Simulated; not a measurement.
# In2PN (ordered alloy on zincblende lattice): optics inputs, tried as typed

Which of these optics inputs for In2PN (ordered alloy on zincblende lattice) end well? Each is run as it stands.

Method: plane waves, PAW; the settings change from run to run, as each input shows.

2 further runs of the same task are left out: 2 that didn't finish. Runs told in other sessions of the task aren't counted.

**1. The system as given**

Symmetry: R3m, No. 160, trigonal system. Conventional cell: a = 3.838 Å, b = 3.838 Å, c = 19.172 Å, α = 90.00°, β = 90.00°, γ = 120.00°. N (site symmetry 3m) has 4 In at 2.17 to 2.29 Å in its first shell of neighbours. Around P (site symmetry 3m) lie 4 In at 2.46 to 2.55 Å. Around In (site symmetry 3m) lie 3 N at 2.29 Å and 1 P at 2.55 Å. Around In (site symmetry 3m) lie 1 N at 2.17 Å and 3 P at 2.46 Å.

Structure file:

```cif
data_structure
_symmetry_space_group_name_H-M 'P 1'
_symmetry_Int_Tables_number 1
_cell_length_a 6.7640
_cell_length_b 6.7640
_cell_length_c 6.7640
_cell_angle_alpha 32.967
_cell_angle_beta 32.967
_cell_angle_gamma 32.967
_cell_volume 81.54
loop_
_atom_site_label
_atom_site_type_symbol
_atom_site_fract_x
_atom_site_fract_y
_atom_site_fract_z
_atom_site_occupancy
N1 N 0.99967 0.99967 0.99967 1
P1 P 0.50236 0.50236 0.50236 1
In1 In 0.63523 0.63523 0.63523 1
In2 In 0.11273 0.11273 0.11273 1
```

The cell was relaxed beforehand with r2SCAN; those runs aren't shown. No run includes spin-orbit coupling, which matters for In.

For scale, an earlier run with the standard settings (PBE, 6×6×6, gaussian width 0.1 eV, scissors 0 eV) gave tallest peak of ε₂: 57.6 at 0.10 eV.

**2. Try 1**

Input file input.yaml:

```yaml
crystal:
  lattice:
    - [1.9192224125, 1.1080635765, 6.3906436572]
    - [-1.9192224125, 1.1080635765, 6.3906436572]
    - [0.0, -2.216127153, 6.3906436572]
  atoms:
    - { symbol: "N", position: [-0.0003286803, -0.0003286803, -0.0003286803] }
    - { symbol: P, position: [0.5023646449, 0.5023646449, 0.5023646449] }
    - { symbol: In, position: [0.6352294491, 0.6352294491, 0.6352294491] }
    - { symbol: In, position: [0.1127345862, 0.1127345862, 0.1127345862] }
kpoints:
  mp_grid: { grid: [6, 6, 6] }
hamiltonian:
  xc: pbe
scf:
  occupations: { method: fermi_dirac, width: 0.02 }
output:
  optics:
    e_range: [2, 10]
    de: 0.2
    sigma: 0.15
    scissors: 0
    scheme: fermi_dirac
    drude_damping: 0.1
    bands: { spectra_wanted_up_to: 10 }
    kdotp_interpolation: "off"
```

Started as:

```console
$ dft run input.yaml --threads 4 --pin off --max-ram 3686MiB --backend cpu --events-out ev --progress --plain --runs-dir out
```

Output:

```text
Warning: RAYON_NUM_THREADS=4 ignored (pool sized by the plan → 4); use --threads N
basis.fft_grid_basis auto: the FFT boxes are laid along the combinations [[1, 0, -1], [0, 1, -1], [0, 0, 1]] of the cell's own vectors, 3.838, 3.838 and 6.764 Å long. The dense box has 27×27×48 points. Along the cell's own vectors, as sized, it would have 48×48×48, 3.16 times as many. Of the 6 symmetry operations that the crystal satisfies within crystal.symmetry.tolerance (time reversal apart; of a slab, those that keep its plane) the dense box along the cell's own vectors carries 6, and the one as laid loses 4 of those. basis.fft_grid_basis: typed keeps the cell's own vectors: state it where this run's energies or levels are differenced outside the engine with another run's, or held beside a run that keeps those vectors.
Engine: dft, aarch64-unknown-linux-gnu
Pseudopotentials: kind: paw
Pseudopotential: N, paw, valence charge 5, recommended cutoff 420 eV (normal), N.paw
Pseudopotential: P, paw, valence charge 5, recommended cutoff 420 eV (normal), P.paw
Pseudopotential: In, paw, valence charge 13, recommended cutoff 420 eV (normal), In.paw
Functional definition: PBE
  parameter kappa = 0.804
  parameter beta = 0.06672455060314922
  exchange = pbe_x(kappa = kappa, mu = beta*pi^2/3)
  correlation = pbe_c(beta = beta)
Crystal: 4 atoms, lattice volume = 81.543 Å³
Basis set: ecut = 420 eV, 1587 PW (Γ), FFT grids on a1−a3, a2−a3, a3
Bands: 22, of which v1, the nominal top of the filled ones, is band 18 counted from 1 (17 counted from 0)
Symmetry: 6 space group operations
Space group: R3m (ITA 160), of the structure as read, at distance tolerance 4.3e-5 Å
k-points: 32 of 216 (time reversal used)
Non-local potential: N, projectors of the file, l = 0: 2, l = 1: 2, l = 2: 1
Non-local potential: P, projectors of the file, l = 0: 2, l = 1: 2, l = 2: 2
Non-local potential: In, projectors of the file, l = 0: 2, l = 1: 2, l = 2: 2, l = 3: 2
PAW form: soft (Blöchl's): semilocal exchange-correlation on the pseudo side does not see the compensation charge
PAW one-centre angular grid: N, 110 points (default); XC on 64 Gauss nodes
PAW one-centre angular grid: P, 110 points (default); XC on 64 Gauss nodes
PAW one-centre angular grid: In, 590 points (default); XC on 64 Gauss nodes
Initial density: superposition of atomic densities (neutral atoms: chi_scale 0, normalization atom), corrected by the library's trained network
Initial wavefunctions: pseudopotential atomic-orbital guess
Functional: x = pbe(κ = 0.804, μ = 0.2195149727645171), c = pbe(β = 0.06672455060314922)
SCF iter   1: F=—  HF=-12334.904735 eV  |F-HF|=—  |Δ(HF+E_count)|=         —  Δρ=4.16e-3  dr2=3.41e-2  ethr=1.77e-3  ⟨swp⟩=7.2  Hψ=3734  notcnv=0
preconditioner: auto → LDOS  [metal: Δε(μ)=0.036 eV  Ē_g=13.735 eV  σ=0.020 eV  W_gap=0.42  n_scr=22 (ndim 8)  ℏωp=24.7 eV  f_vac=0.011  D(μ)=0.61/eV (n_scr^D=2)  β→1.0]
SCF iter   2: F=—  HF=-12334.922548 eV  |F-HF|=—  |Δ(HF+E_count)|=   1.78e-2  Δρ=1.05e-2  dr2=1.76e-1  ethr=9.48e-5  ⟨swp⟩=3.5  Hψ=1903  notcnv=0
SCF iter   3: F=—  HF=-12334.897344 eV  |F-HF|=—  |Δ(HF+E_count)|=   2.52e-2  Δρ=1.01e-3  dr2=2.66e-3  ethr=9.48e-5  ⟨swp⟩=3.1  Hψ=1294  notcnv=0
SCF iter   4: F=—  HF=-12334.896964 eV  |F-HF|=—  |Δ(HF+E_count)|=   3.80e-4  Δρ=6.72e-4  dr2=6.06e-4  ethr=7.38e-6  ⟨swp⟩=2.2  Hψ=1238  notcnv=0
SCF iter   5: F=—  HF=-12334.896852 eV  |F-HF|=—  |Δ(HF+E_count)|=   1.13e-4  Δρ=1.19e-4  dr2=4.10e-5  ethr=1.68e-6  ⟨swp⟩=3.0  Hψ=1338  notcnv=0
SCF iter   6: F=—  HF=-12334.896844 eV  |F-HF|=—  |Δ(HF+E_count)|=   8.08e-6  Δρ=1.85e-5  dr2=2.95e-7  ethr=1.14e-7  ⟨swp⟩=2.6  Hψ=1328  notcnv=0
SCF iter   7: F=—  HF=-12334.896847 eV  |F-HF|=—  |Δ(HF+E_count)|=   3.53e-6  Δρ=4.16e-6  dr2=1.18e-8  ethr=8.18e-10  ⟨swp⟩=2.9  Hψ=1219  notcnv=0
SCF iter   8: F=—  HF=-12334.896847 eV  |F-HF|=—  |Δ(HF+E_count)|=   1.02e-8  Δρ=1.18e-6  dr2=1.09e-9  ethr=3.28e-11  ⟨swp⟩=2.0  Hψ=1323  notcnv=0
SCF iter   9: F=—  HF=-12334.896847 eV  |F-HF|=—  |Δ(HF+E_count)|=   1.04e-9  Δρ=2.36e-7  dr2=3.65e-11  ethr=3.02e-12  ⟨swp⟩=2.0  Hψ=1304  notcnv=0
SCF iter  10: F=-12334.896847 eV  HF=-12334.896847 eV  |F-HF|=0.00e0  |Δ(HF+E_count)|=  5.64e-11  Δρ=7.72e-8  dr2=6.23e-12  ethr=1.00e-12  ⟨swp⟩=3.8  Hψ=1848  notcnv=0
SCF 1 converged in 10 iterations: F = -12334.896847 eV  dr2 = 6.23e-12
NSCF: frozen V_eff on 32 k-points
SCF converged after 10 iterations
Free energy (F): -12334.896847 eV
Harris-Foulkes:  -12334.896847 eV  (|F-HF|=0.00e0)
Internal energy: -12334.895433 eV  (E = F + TS)
E sigma→0 (E₀):  -12334.896140 eV
Entropy (-TS):   -0.001414 eV (-0.354 meV/atom)
Fermi energy:    8.580616 eV
--- Per-component energies (eV) ---
  E_band       = -69.421697
  E_kinetic    = 684.708543
  E_local      = -2781.671607  (includes V_loc(G=0)·N_el)
  E_nonlocal   = 816.484744
  E_hartree    = 1091.434857
  E_xc         = -550.714304
  E_vxc        = -334.019520  (∫ρ·V_xc dr)
  E_paw        = -9009.293325  (= ΣΔE_a)
  E_vpaw       = -637.793696  (= ΣTr[D̂ρ^β])
  E_aug_tail   = 0.000144  (compensation charges beyond the density's cutoff)
  E_ewald      = -2585.844486
  E_smearing   = -0.001414  (= −TS)
  E_closure    = 0.000000  (closes the sum)
  Σ components = -12334.896847   (vs F -12334.896847, Δ=0.00e0)
--- Band table (eV; the first three rows and the last of 32) ---
  k-point 0: bands = ["-6.8738", "-6.0876", "-6.0876", "-6.0397", "-5.9760", "-5.9760", "-5.8245", "-5.8245", "-5.6231", "-5.6231", "-5.1228", "-2.5172", "2.1273", "6.5751", "6.5751", "6.8930", "7.6060", "8.6187", "8.6187", "11.4184", "13.7719", "13.7719"]
  k-point 1: bands = ["-6.8997", "-6.1512", "-6.0645", "-5.9890", "-5.9625", "-5.9559", "-5.8532", "-5.8011", "-5.6453", "-5.6237", "-4.8776", "-2.2664", "2.3822", "5.1149", "6.3337", "6.6483", "7.2651", "8.1347", "8.6980", "12.2773", "13.0222", "13.5366"]
  k-point 2: bands = ["-6.9617", "-6.1635", "-6.0358", "-6.0114", "-5.9829", "-5.9196", "-5.8093", "-5.7586", "-5.6810", "-5.6167", "-4.3305", "-1.6378", "2.7004", "3.9933", "4.6674", "5.8999", "6.4123", "7.3806", "10.0203", "11.7387", "12.0617", "13.1619"]
  k-point 31: bands = ["-6.8710", "-6.0800", "-6.0800", "-6.0527", "-5.9668", "-5.9668", "-5.8383", "-5.8383", "-5.6273", "-5.6273", "-4.9330", "-3.0163", "3.8295", "4.5948", "6.6335", "6.6335", "8.4837", "8.4837", "8.8589", "11.3344", "12.1654", "13.9575"]
```

Run time: 8 s. Hardware: 4 threads of Arm Neoverse V1, shared host; peak memory 0.47 GiB.

From the head of optics.tsv:

```
# drude_damping_ev = 1e-1
# drude_plasma_energy_squared_ev2(xx yy zz xy xz yz) = 4.231714 4.231714 4.164237 -0.000000 -0.000000 -0.000000
# drude_plasma_energy_ev(xx yy zz) = 2.057113 2.057113 2.040646
# f_sum_n_eff(xx yy zz) = 18.314229 18.314229 18.035821 of n_electrons = 36.000000
# n_bands = 41
# n_bands_set_by = photon_energy
# valid_up_to_ev = 16.857284
```

The dielectric function from optics.tsv (yy equals xx):

```tsv
E (eV)	ε₂ xx	ε₂ zz	ε₁ xx	ε₁ zz
2.00	5.70	4.36	10.71	9.63
2.20	6.20	6.26	9.57	9.58
2.40	5.57	7.25	8.98	7.73
2.60	5.16	5.94	9.82	6.25
2.80	6.08	4.41	10.45	6.87
3.00	6.54	4.41	10.60	8.39
3.20	7.62	5.59	11.47	9.20
3.40	9.62	7.08	11.41	8.79
3.60	11.01	7.01	10.72	7.44
3.80	13.09	6.00	10.56	8.11
4.00	16.50	6.98	8.29	9.74
4.20	17.74	9.41	3.09	10.24
4.40	15.03	12.21	-1.41	8.65
4.60	11.18	12.59	-2.90	5.25
4.80	7.88	10.53	-2.13	4.31
5.00	6.59	10.81	0.10	5.68
5.20	7.43	13.32	1.54	5.11
5.40	8.55	14.80	1.25	1.93
5.60	8.71	13.29	0.39	-1.51
5.80	8.59	10.57	-0.23	-2.30
6.00	8.40	9.43	-0.99	-1.75
6.20	7.68	9.17	-1.85	-1.62
6.40	6.51	9.15	-2.00	-1.95
6.60	5.79	8.91	-1.48	-2.64
6.80	5.79	8.40	-0.82	-3.31
7.00	6.44	7.89	-0.72	-3.94
7.20	6.91	7.07	-1.50	-4.77
7.40	6.61	5.72	-2.50	-5.22
7.60	5.84	4.44	-3.20	-5.03
7.80	4.81	3.49	-3.39	-4.48
8.00	4.20	3.06	-3.03	-3.85
8.20	4.02	2.84	-2.99	-3.52
8.40	3.55	2.59	-3.10	-3.27
8.60	3.09	2.41	-2.97	-3.16
8.80	2.73	2.00	-2.78	-3.12
9.00	2.52	1.57	-2.58	-2.76
9.20	2.38	1.46	-2.55	-2.37
9.40	2.08	1.42	-2.59	-2.19
9.60	1.65	1.28	-2.51	-2.10
9.80	1.27	1.03	-2.21	-1.95
10.00	1.08	0.83	-1.83	-1.63
```

Tallest peaks of ε₂ (mean of the periodic axes): 15.0 at 4.20 eV, 10.6 at 5.40 eV, 7.0 at 7.20 eV. The bands are partly filled, so the low end hangs on the mesh and the damping.

**3. Try 2**

Edit input.yaml of step 2 so:

```diff
@@ -11,5 +11,5 @@
 kpoints:
-  mp_grid: { grid: [6, 6, 6] }
+  mp_grid: { grid: [4, 4, 4] }
 hamiltonian:
-  xc: pbe
+  xc: lda
 scf:
@@ -18,9 +18,8 @@
   optics:
-    e_range: [2, 10]
-    de: 0.2
-    sigma: 0.15
+    e_range: [0, 30]
+    de: 0.1
+    sigma: 0.05
     scissors: 0
-    scheme: fermi_dirac
-    drude_damping: 0.1
-    bands: { spectra_wanted_up_to: 10 }
-    kdotp_interpolation: "off"
+    scheme: gaussian
+    drude_damping: 0.2
+    bands: { spectra_wanted_up_to: 30 }
```

Started as:

```console
$ dft run input.yaml --threads 4 --pin off --max-ram 3686MiB --backend cpu --events-out ev --progress --plain --runs-dir out
```

Output:

```text
Warning: RAYON_NUM_THREADS=4 ignored (pool sized by the plan → 4); use --threads N
basis.fft_grid_basis auto: the FFT boxes are laid along the combinations [[1, 0, -1], [0, 1, -1], [0, 0, 1]] of the cell's own vectors, 3.838, 3.838 and 6.764 Å long. The dense box has 27×27×48 points. Along the cell's own vectors, as sized, it would have 48×48×48, 3.16 times as many. Of the 6 symmetry operations that the crystal satisfies within crystal.symmetry.tolerance (time reversal apart; of a slab, those that keep its plane) the dense box along the cell's own vectors carries 6, and the one as laid loses 4 of those. basis.fft_grid_basis: typed keeps the cell's own vectors: state it where this run's energies or levels are differenced outside the engine with another run's, or held beside a run that keeps those vectors.
Engine: dft, aarch64-unknown-linux-gnu
Pseudopotentials: kind: paw
Pseudopotential: N, paw, valence charge 5, recommended cutoff 420 eV (normal), N.paw
Pseudopotential: P, paw, valence charge 5, recommended cutoff 420 eV (normal), P.paw
Pseudopotential: In, paw, valence charge 13, recommended cutoff 420 eV (normal), In.paw
Functional definition: SPW92
  exchange = slater_x
  correlation = pw_c
Crystal: 4 atoms, lattice volume = 81.543 Å³
Basis set: ecut = 420 eV, 1587 PW (Γ), FFT grids on a1−a3, a2−a3, a3
Bands: 22, of which v1, the nominal top of the filled ones, is band 18 counted from 1 (17 counted from 0)
Symmetry: 6 space group operations
Space group: R3m (ITA 160), of the structure as read, at distance tolerance 4.3e-5 Å
k-points: 13 of 64 (time reversal used)
Non-local potential: N, projectors of the file, l = 0: 2, l = 1: 2, l = 2: 1
Non-local potential: P, projectors of the file, l = 0: 2, l = 1: 2, l = 2: 2
Non-local potential: In, projectors of the file, l = 0: 2, l = 1: 2, l = 2: 2, l = 3: 2
PAW form: soft (Blöchl's): semilocal exchange-correlation on the pseudo side does not see the compensation charge
PAW frozen core: N, regenerated for the run's functional, and the local potential with it (the file was generated under x = pbe(κ = 0.804, μ = 0.2195149727645171), c = pbe(β = 0.06672455060314922))
PAW frozen core: P, regenerated for the run's functional, and the local potential with it (the file was generated under x = pbe(κ = 0.804, μ = 0.2195149727645171), c = pbe(β = 0.06672455060314922))
PAW frozen core: In, regenerated for the run's functional, and the local potential with it (the file was generated under x = pbe(κ = 0.804, μ = 0.2195149727645171), c = pbe(β = 0.06672455060314922))
PAW one-centre angular grid: N, 110 points (default); XC on 64 Gauss nodes
PAW one-centre angular grid: P, 110 points (default); XC on 64 Gauss nodes
PAW one-centre angular grid: In, 590 points (default); XC on 64 Gauss nodes
Initial density: superposition of atomic densities (neutral atoms: chi_scale 0, normalization atom), corrected by the library's trained network
Initial wavefunctions: pseudopotential atomic-orbital guess
Functional: x = slater, c = lda
SCF iter   1: F=—  HF=-12013.765957 eV  |F-HF|=—  |Δ(HF+E_count)|=         —  Δρ=1.27e-2  dr2=1.42e-1  ethr=1.77e-3  ⟨swp⟩=7.4  Hψ=1532  notcnv=0
preconditioner: auto → LDOS  [insulator: Δε(μ)=0.080 eV  Ē_g=13.529 eV  σ=0.020 eV  W_gap=0.68  n_scr=22 (ndim 8)  ℏωp=24.7 eV  f_vac=0.011  D(μ)=1.40/eV (n_scr^D=2)  ε∞_Penn≈4.3  β→1.0]
SCF iter   2: F=—  HF=-12013.808122 eV  |F-HF|=—  |Δ(HF+E_count)|=   4.22e-2  Δρ=1.95e-2  dr2=3.59e-1  ethr=3.96e-4  ⟨swp⟩=3.0  Hψ=746  notcnv=0  recentre
preconditioner: auto → Resta (q_TF=auto, 2.381 Å⁻¹)  ε∞=4.3  [insulator: Δε(μ)=0.061 eV  Ē_g=13.592 eV  σ=0.020 eV  W_gap=0.60  n_scr=22 (ndim 8)  ℏωp=24.7 eV  f_vac=0.007  D(μ)=1.65/eV (n_scr^D=2)  ε∞_Penn≈4.3  β→0.5]
SCF iter   3: F=—  HF=-12013.730929 eV  |F-HF|=—  |Δ(HF+E_count)|=   7.72e-2  Δρ=2.26e-3  dr2=3.52e-3  ethr=3.96e-4  ⟨swp⟩=2.8  Hψ=613  notcnv=0
SCF iter   4: F=—  HF=-12013.729859 eV  |F-HF|=—  |Δ(HF+E_count)|=   1.07e-3  Δρ=4.93e-4  dr2=1.65e-4  ethr=9.78e-6  ⟨swp⟩=3.0  Hψ=670  notcnv=0
SCF iter   5: F=—  HF=-12013.729812 eV  |F-HF|=—  |Δ(HF+E_count)|=   4.69e-5  Δρ=1.85e-4  dr2=3.22e-5  ethr=4.59e-7  ⟨swp⟩=2.3  Hψ=528  notcnv=0
SCF iter   6: F=—  HF=-12013.729805 eV  |F-HF|=—  |Δ(HF+E_count)|=   7.02e-6  Δρ=2.57e-5  dr2=8.63e-7  ethr=8.93e-8  ⟨swp⟩=2.2  Hψ=347  notcnv=0
SCF iter   7: F=—  HF=-12013.729809 eV  |F-HF|=—  |Δ(HF+E_count)|=   4.52e-6  Δρ=9.06e-6  dr2=1.07e-7  ethr=2.40e-9  ⟨swp⟩=3.0  Hψ=610  notcnv=0
SCF iter   8: F=—  HF=-12013.729809 eV  |F-HF|=—  |Δ(HF+E_count)|=   1.64e-8  Δρ=1.34e-6  dr2=2.06e-9  ethr=2.97e-10  ⟨swp⟩=2.7  Hψ=530  notcnv=0
SCF iter   9: F=—  HF=-12013.729809 eV  |F-HF|=—  |Δ(HF+E_count)|=  2.91e-10  Δρ=3.78e-7  dr2=1.23e-10  ethr=5.71e-12  ⟨swp⟩=2.4  Hψ=443  notcnv=0
SCF iter  10: F=—  HF=-12013.729809 eV  |F-HF|=—  |Δ(HF+E_count)|=  1.09e-11  Δρ=2.09e-7  dr2=3.21e-11  ethr=1.00e-12  ⟨swp⟩=4.2  Hψ=901  notcnv=0
SCF iter  11: F=-12013.729809 eV  HF=-12013.729809 eV  |F-HF|=1.82e-12  |Δ(HF+E_count)|=  9.09e-12  Δρ=2.67e-8  dr2=5.77e-13  ethr=1.00e-12  ⟨swp⟩=3.0  Hψ=604  notcnv=0
SCF 1 converged in 11 iterations: F = -12013.729809 eV  dr2 = 5.77e-13
NSCF: frozen V_eff on 13 k-points
Optics k sum: 0 of 13 k-points
[...]
output.optics: what the bands over the 80 summed would add to eps1, eps2 and the energy-loss function is held between a lower and an upper bound (6 Lanczos steps). eps1, eps2 and their loss function (loss_summed_bands) are given on every row as the summed bands alone make them. Along an axis, on a row where the two bounds hold the loss function to about 1 % of the greater of itself and 0.5 % of |1/eps|, its cell (loss_completed) is given, with the completed eps1 and eps2 that it is formed of (a cell that is left empty reads nan in the table and null in the record). The two bounds hold it so along every axis on all 300 rows up to 30.000 eV. The run works to bound the rows up to 30.000 eV and no higher ones: a peak of the loss function over that energy may be left empty with no warning. To have the run work for it, set output.optics.bands.spectra_wanted_up_to to a higher energy. perfect_screening_sum, loss_f_sum_n_eff and, beside carriers, perfect_screening_limit are those of loss_summed_bands: over the bounded function the two sums would run over rows that are not all bounded, and lack what the bands left out lay past the top of the energy grid. Bounded is said of the bands left out alone, which are those that the basis at basis.ecutwfc holds: it says nothing of that cutoff, of the k-point mesh, of what the sum inside its cells errs by (eps2_relative_error), of the factors of all_electron_strengths, nor of how far the SCF is converged. The bands left out are taken at the k-points, and what their mean over the points' cells stands off that by is in neither bound: the run's estimate of it, which the test of a row counts in, is 0.16 % of |eps| at the most among the values given; where the mean stood off by over 0.5 % the points' spread read 0.1 to 3 times that
SCF converged after 11 iterations
Free energy (F): -12013.729809 eV
Harris-Foulkes:  -12013.729809 eV  (|F-HF|=1.82e-12)
Internal energy: -12013.727949 eV  (E = F + TS)
E sigma→0 (E₀):  -12013.728879 eV
Entropy (-TS):   -0.001860 eV (-0.465 meV/atom)
Fermi energy:    8.229117 eV
--- Per-component energies (eV) ---
  E_band       = -79.422957
  E_kinetic    = 685.098764
  E_local      = -2789.379984  (includes V_loc(G=0)·N_el)
  E_nonlocal   = 824.827627
  E_hartree    = 1087.800381
  E_xc         = -545.436714
  E_vxc        = -336.316704  (∫ρ·V_xc dr)
  E_paw        = -8691.560143  (= ΣΔE_a)
  E_vpaw       = -639.253554  (= ΣTr[D̂ρ^β])
  E_aug_tail   = 0.000139  (compensation charges beyond the density's cutoff)
  E_ewald      = -2585.844486
  E_core_change = 0.766468  (= ΣΔE_core)
  E_smearing   = -0.001860  (= −TS)
  E_closure    = -0.000000  (closes the sum)
  Σ components = -12013.729809   (vs F -12013.729809, Δ=0.00e0)
--- Band table (eV; the first three rows and the last of 13) ---
  k-point 0: bands = ["-7.0457", "-6.2801", "-6.2801", "-6.2785", "-6.1875", "-6.1875", "-6.1017", "-6.1017", "-5.9497", "-5.9497", "-5.3519", "-2.8258", "1.7274", "6.2951", "6.2951", "6.5416", "7.3077", "8.2817", "8.2817", "10.8827", "13.3075", "13.3075"]
  k-point 1: bands = ["-7.0936", "-6.3689", "-6.2683", "-6.2384", "-6.1659", "-6.1225", "-6.1093", "-6.0869", "-5.9910", "-5.9494", "-4.7927", "-2.2952", "2.2137", "4.1117", "5.1395", "5.8194", "6.5947", "7.3779", "9.0524", "11.5380", "12.0632", "13.0187"]
  k-point 2: bands = ["-7.1540", "-6.4141", "-6.2818", "-6.2127", "-6.1818", "-6.0728", "-6.0718", "-6.0507", "-6.0113", "-5.9363", "-4.1147", "-1.5399", "2.1452", "2.7159", "4.8446", "4.8762", "5.4049", "6.7010", "10.1752", "11.1771", "11.3032", "12.2516"]
  k-point 12: bands = ["-7.0407", "-6.3007", "-6.2642", "-6.2642", "-6.1786", "-6.1786", "-6.1213", "-6.1213", "-5.9563", "-5.9563", "-5.1228", "-3.3795", "3.4928", "4.2307", "6.3584", "6.3584", "8.1382", "8.1382", "8.4910", "10.8475", "11.7493", "13.5003"]
```

Run time: 75 s. Hardware: 4 threads of Arm Neoverse V1, shared host; peak memory 0.95 GiB.

From the head of optics.tsv:

```
# eps2_relative_error = 0.0060
# drude_weight_relative_error = 0.0987
# drude_damping_ev = 2e-1
# drude_plasma_energy_squared_ev2(xx yy zz xy xz yz) = 2.133880 2.133880 1.047258 0.000000 -0.000000 -0.000000
# drude_plasma_energy_ev(xx yy zz) = 1.460781 1.460781 1.023356
# f_sum_n_eff(xx yy zz) = 31.480356 31.480356 31.499086 of n_electrons = 36.000000
# n_bands = 80
# n_bands_set_by = photon_energy
# valid_up_to_ev = 35.328317
```

The dielectric function from optics.tsv (yy equals xx), one row in 19 (narrow peaks fall between the rows):

```tsv
E (eV)	ε₂ xx	ε₂ zz	ε₁ xx	ε₁ zz
0.10	172.93	99.52	-0.95	7.25
2.00	4.83	5.11	10.28	10.09
3.90	13.52	9.54	11.73	10.69
5.80	9.40	8.13	-1.58	-1.67
7.70	4.41	4.06	-3.02	-4.41
9.60	1.58	1.15	-2.08	-1.73
11.50	0.95	0.88	-0.83	-0.79
13.40	0.44	0.32	-0.13	-0.07
15.30	0.45	0.52	0.33	0.44
17.20	0.47	0.46	0.57	0.66
19.10	0.43	0.53	0.67	0.59
21.00	0.35	0.39	0.60	0.59
22.90	0.39	0.32	0.76	0.70
24.80	0.25	0.24	0.78	0.77
26.70	0.34	0.32	0.88	0.88
28.60	0.30	0.29	0.90	0.95
```

(Part 1 of 2 ends here.)
